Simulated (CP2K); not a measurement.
# AlSi2NH8 (SMILES N[SiH2][SiH2][AlH2]) at PM6

What is the vertical singlet–triplet gap of AlSi2NH8 at PM6? 

The calculation is run with CP2K 2026.2.

3 further runs of the same task are left out: 1 that didn't finish, 2 set aside as unsound or not needed.

## (1) The structure to begin with

AlSi2NH8 has 12 atoms, charge 0, and is taken as a singlet. As SMILES, `N[SiH2][SiH2][AlH2]`. The shape comes from GFN2-xTB, which is rough for such elements, and wasn't checked as a minimum. This is one conformer, not always the lowest.

Bond lengths: N1–Si2 1.729 Å, Si2–Si3 2.356 Å, Si3–Al4 2.417 Å, N1–H5 1.008 Å, N1–H6 1.007 Å, Si2–H7 1.468 Å, Si2–H8 1.465 Å, Si3–H9 1.489 Å, Si3–H10 1.486 Å, Al4–H11 1.574 Å, Al4–H12 1.570 Å. Some angles: N1–Si2–Si3 112.4°, Si2–Si3–Al4 106.2°, N1–Si2–H7 103.9°, N1–Si2–H8 103.4°, Si3–Si2–H7 111.5°, Si3–Si2–H8 116.0°, Si2–N1–H5 118.2°, Si2–N1–H6 119.1°, Si2–Si3–H9 109.0°, Si2–Si3–H10 109.2°.

## (2) A single-point energy at PM6

File mol.inp:

```
&FORCE_EVAL
 METHOD QUICKSTEP
 &DFT
  &QS
   METHOD PM6
   EPS_DEFAULT 1.0E-10
   &SE
    &COULOMB
     CUTOFF [angstrom] 50
     RC_RANGE [angstrom] 0
    &END COULOMB
    &EXCHANGE
     CUTOFF [angstrom] 50
     RC_RANGE [angstrom] 0
    &END EXCHANGE
   &END SE
  &END QS
  &POISSON
   PERIODIC NONE
   POISSON_SOLVER ANALYTIC
  &END POISSON
  &SCF
   SCF_GUESS ATOMIC
   EPS_SCF 1.0E-07
   MAX_SCF 30
   &OT
    MINIMIZER CG
    PRECONDITIONER FULL_SINGLE_INVERSE
   &END OT
   &OUTER_SCF
    EPS_SCF 1.0E-07
    MAX_SCF 10
   &END OUTER_SCF
  &END SCF
  &PRINT
   &MOMENTS
    PERIODIC F
    REFERENCE COM
    MAX_MOMENT 1
   &END MOMENTS
   &MO_CUBES
    NLUMO 3
    NHOMO -1
    WRITE_CUBE F
   &END MO_CUBES
   &HIRSHFELD OFF
   &END HIRSHFELD
  &END PRINT
 &END DFT
 &SUBSYS
  &CELL
   ABC 13.1 12.7 12.7
   PERIODIC NONE
  &END CELL
  &COORD
   N      5.188665     7.871635     6.381440
   Si     5.129445     6.540735     5.279320
   Si     7.133325     5.301635     5.259930
   Al     7.873695     5.183885     7.558100
   H      5.342345     7.675025     7.358280
   H      5.701075     8.698445     6.122320
   H      4.003355     5.733495     5.763410
   H      4.749535     7.168125     4.010650
   H      8.098305     5.954315     4.331960
   H      6.897155     4.001555     4.581030
   H      7.042665     5.895575     8.689350
   H      9.096645     4.507505     8.274120
  &END COORD
 &END SUBSYS
&END FORCE_EVAL

&GLOBAL
 PROJECT mol
 RUN_TYPE ENERGY
 PRINT_LEVEL MEDIUM
&END GLOBAL
```

Launch:

```sh
$ OMP_NUM_THREADS=1 cp2k.psmp -i mol.inp > mol.out 2>&1
```

The program printed:

```text
CP2K| version string:                                       CP2K version 2026.2
[...]
 GLOBAL| Method name                                                        CP2K
[...]
 GLOBAL| Run type                                                         ENERGY
[...]
                             - Atoms:                                         12
[...]
                             - Spherical basis functions:                     39
[...]
 Number of electrons:                                                         24
[...]
     1 OT CG       0.80E-01    0.0     0.19786424       -13.0315315427 -1.30E+01
[...]
    19 OT CG       0.19E+00    0.0     0.00000010       -17.8452856057 -2.39E-12
  *** SCF run converged in    19 steps ***
  Core-core repulsion energy [eV]:                           1126.45389960133616
  Core Hamiltonian energy [eV]:                              -735.54278741240114
  Two-electron integral energy [eV]:                        -1753.01205766951216
  Electronic energy [eV]:                                   -1612.04881624715745
  Total energy [eV]:                                         -485.59491664582106
  Atomic reference energy [eV]:                               485.66814507649582
  Heat of formation [kcal/mol]:                                 1.68868786202487
[...]
 SE_DIPOLE| Moment [Debye]         -0.91313432      -0.67806016      -0.25003335
 SE_DIPOLE| Derivative [a.u.]       0.00000000       0.00000000       0.00000000
 *** WARNING in qs_scf_post_se.F:140 :: Printing of MO cube files not ***
 *** implemented for Semi-Empirical method.                           ***
 ENERGY| Total FORCE_EVAL ( QS ) energy [hartree]            -17.845285605672057
[...]
```

Wall time 1.6 s (1 thread of AMD EPYC 7R43 (Zen 3), shared host); peak memory 0.18 GiB.

## (3) The triplet, same level

File calc.inp:

```
&GLOBAL
   PROJECT calc
   RUN_TYPE ENERGY
   PRINT_LEVEL MEDIUM
&END GLOBAL

&FORCE_EVAL
   METHOD QUICKSTEP
   &DFT
      CHARGE 0
      MULTIPLICITY 3
      UKS T
      &QS
         METHOD PM6
         EPS_DEFAULT 1.0E-10
         &SE
            &COULOMB
               CUTOFF [angstrom] 50
               RC_RANGE [angstrom] 0
            &END COULOMB
            &EXCHANGE
               CUTOFF [angstrom] 50
               RC_RANGE [angstrom] 0
            &END EXCHANGE
         &END SE
      &END QS
      &POISSON
         PERIODIC NONE
         POISSON_SOLVER ANALYTIC
      &END POISSON
      &SCF
         SCF_GUESS ATOMIC
         EPS_SCF 1.0E-07
         MAX_SCF 40
         &OT ON
            MINIMIZER DIIS
            PRECONDITIONER FULL_ALL
         &END OT
         &OUTER_SCF
            EPS_SCF 1.0E-07
            MAX_SCF 5
         &END OUTER_SCF
      &END SCF
      &PRINT
         &MOMENTS
            PERIODIC F
            REFERENCE COM
            MAX_MOMENT 1
         &END MOMENTS
         &MO_CUBES
            NLUMO 3
            NHOMO -1
            WRITE_CUBE F
         &END MO_CUBES
         &HIRSHFELD OFF
         &END HIRSHFELD
      &END PRINT
   &END DFT
   &SUBSYS
      &CELL
         ABC [angstrom] 13.1 12.7 12.7
         PERIODIC NONE
      &END CELL
      &COORD
         N      5.188665     7.871635     6.381440
         Si     5.129445     6.540735     5.279320
         Si     7.133325     5.301635     5.259930
         Al     7.873695     5.183885     7.558100
         H      5.342345     7.675025     7.358280
         H      5.701075     8.698445     6.122320
         H      4.003355     5.733495     5.763410
         H      4.749535     7.168125     4.010650
         H      8.098305     5.954315     4.331960
         H      6.897155     4.001555     4.581030
         H      7.042665     5.895575     8.689350
         H      9.096645     4.507505     8.274120
      &END COORD
   &END SUBSYS
&END FORCE_EVAL
```

Launch:

```sh
$ OMP_NUM_THREADS=1 cp2k.psmp -i calc.inp > calc.out 2>&1
```

The program printed:

```text
CP2K| version string:                                       CP2K version 2026.2
[...]
 GLOBAL| Method name                                                        CP2K
[...]
 GLOBAL| Run type                                                         ENERGY
[...]
                             - Atoms:                                         12
[...]
                             - Spherical basis functions:                     39
[...]
 Number of electrons:                                                         13
[...]
     1 OT DIIS     0.15E+00    0.0     0.12759103       -13.0511107657 -1.31E+01
[...]
     7 OT DIIS     0.15E+00    0.0     0.00000008       -17.7383379056 -2.27E-11
  *** SCF run converged in     7 steps ***
  Core-core repulsion energy [eV]:                           1126.45389960133616
  Core Hamiltonian energy [eV]:                              -727.08468266583463
  Two-electron integral energy [eV]:                        -1764.10787732537688
  Electronic energy [eV]:                                   -1609.13862132852296
  Total energy [eV]:                                         -482.68472172718685
  Atomic reference energy [eV]:                               485.66814507649582
  Heat of formation [kcal/mol]:                                68.79938230050547
[...]
 SE_DIPOLE| Moment [Debye]         -1.84237379      -1.31880829      -1.42838827
 SE_DIPOLE| Derivative [a.u.]       0.00000000       0.00000000       0.00000000
 *** WARNING in qs_scf_post_se.F:140 :: Printing of MO cube files not ***
 *** implemented for Semi-Empirical method.                           ***
 ENERGY| Total FORCE_EVAL ( QS ) energy [hartree]            -17.738337905622139
[...]
```

Wall time 2.8 s (1 thread of AMD EPYC 7R43 (Zen 3), shared host); peak memory 0.18 GiB.

## (4) Outcome

At PM6:

| quantity | value |
| --- | --- |
| singlet: total energy | -17.84529 Eh |
| singlet: dipole moment | 1.16 D |
| singlet: heat of formation | 1.7 kcal/mol |
| triplet: total energy | -17.73834 Eh |
| triplet: dipole moment | 2.68 D |
| triplet: heat of formation | 68.8 kcal/mol |
| vertical energy of the triplet above the singlet | 2.910 eV |

**Reading.** At this shape the triplet lies 2.91 eV (281 kJ/mol) above the singlet.
